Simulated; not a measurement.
# MnCuO2 (C2/m): one cell under locks on the spin (series 3)

Computed with an electronic-structure code (DFT LDA+U (U = 4 eV, J = 0.9 eV on Cu d, Mn d), plane waves, PAW, unless a step's input says otherwise).

The COD entry that gives the cell may itself be a prediction, so a difference from it is no test against experiment.

## (1) The system as given

The structure is monoclinic, space group C2/m (No. 12). Conventional cell: a = 5.530 Å, b = 2.884 Å, c = 5.898 Å, α = 90.00°, β = 104.60°, γ = 90.00°. Mn (site symmetry 2/m) has 6 O at 1.79 to 2.24 Å as nearest neighbours. Cu (site symmetry 2/m) has 2 O at 2.04 Å as nearest neighbours. O (site symmetry m) has 3 Mn at 1.79 to 2.24 Å and 1 Cu at 2.04 Å as nearest neighbours.

Structure file:

```cif
data_structure
_symmetry_space_group_name_H-M 'P 1'
_symmetry_Int_Tables_number 1
_cell_length_a 3.1184
_cell_length_b 3.1184
_cell_length_c 5.8980
_cell_angle_alpha 102.915
_cell_angle_beta 102.915
_cell_angle_gamma 55.086
_cell_volume 45.51
loop_
_atom_site_label
_atom_site_type_symbol
_atom_site_fract_x
_atom_site_fract_y
_atom_site_fract_z
_atom_site_occupancy
Mn1 Mn 0.00000 0.00000 0.00000 1
Cu1 Cu 0.50000 0.50000 0.50000 1
O1 O 0.41600 0.41600 0.14300 1
O2 O 0.58400 0.58400 0.85700 1
```

The runs: ferrimagnetic site moments held at first, then free; antiferromagnetic directions held; total moment held at first, then free, 3.00 μB per cell; total moment locked at zero, no site moments, 0.00 μB per cell; no spin polarisation; ferromagnetic start, free, default search.

An earlier series on this cell reached its lowest free state from «antiferromagnetic site moments held at first, then free»; it joins the table at the end.

## (2) Ferrimagnetic site moments held at first, then free

File input.yaml:

```yaml
crystal:
  lattice:
    - [2.76500025, -1.44200013, 0.0]
    - [2.76500025, 1.44200013, 0.0]
    - [-1.48671013, 0.0, 5.70755052]
  atoms:
    - { symbol: Mn, position: [0.0, 0.0, 0.0], spin: 3.01 }
    - { symbol: Cu, position: [0.5, 0.5, 0.5], spin: -0.4 }
    - { symbol: O, position: [0.416, 0.416, 0.143] }
    - { symbol: O, position: [0.584, 0.584, 0.857] }
basis:
  ecutwfc: 420
  ecutrho_ratio: 4
kpoints:
  mp_grid: { grid: [7, 7, 4] }
hamiltonian:
  xc: lda
  hubbard:
    sites:
      - { site: 0, l: d, u: 4.0, j: 0.9 }
      - { site: 1, l: d, u: 4.0, j: 0.9 }
scf:
  occupations: { method: gaussian, width: 0.05 }
  lower_state_search: "off"
  max_iter: 150
output:
  forces: true
  stress: true
  eigenvalues: true
  populations: true
  hubbard: { sites: [{ site: 0, l: d }, { site: 1, l: d }] }
magnetization:
  spin_polarized: true
  spin_locking: { lock_spins: true, n_iters: 12 }
```

The lock is temporary (n_iters 12) and is released on the way.

On the command line:

```bash
dft run input.yaml --threads 2 --pin off --max-ram 3072MiB --backend cpu --events-out ev --progress --plain --runs-dir out
```

What time and memory should one allow on 2 threads of Arm Neoverse V1, shared host?

About 16 s, with a peak of 0.47 GiB.
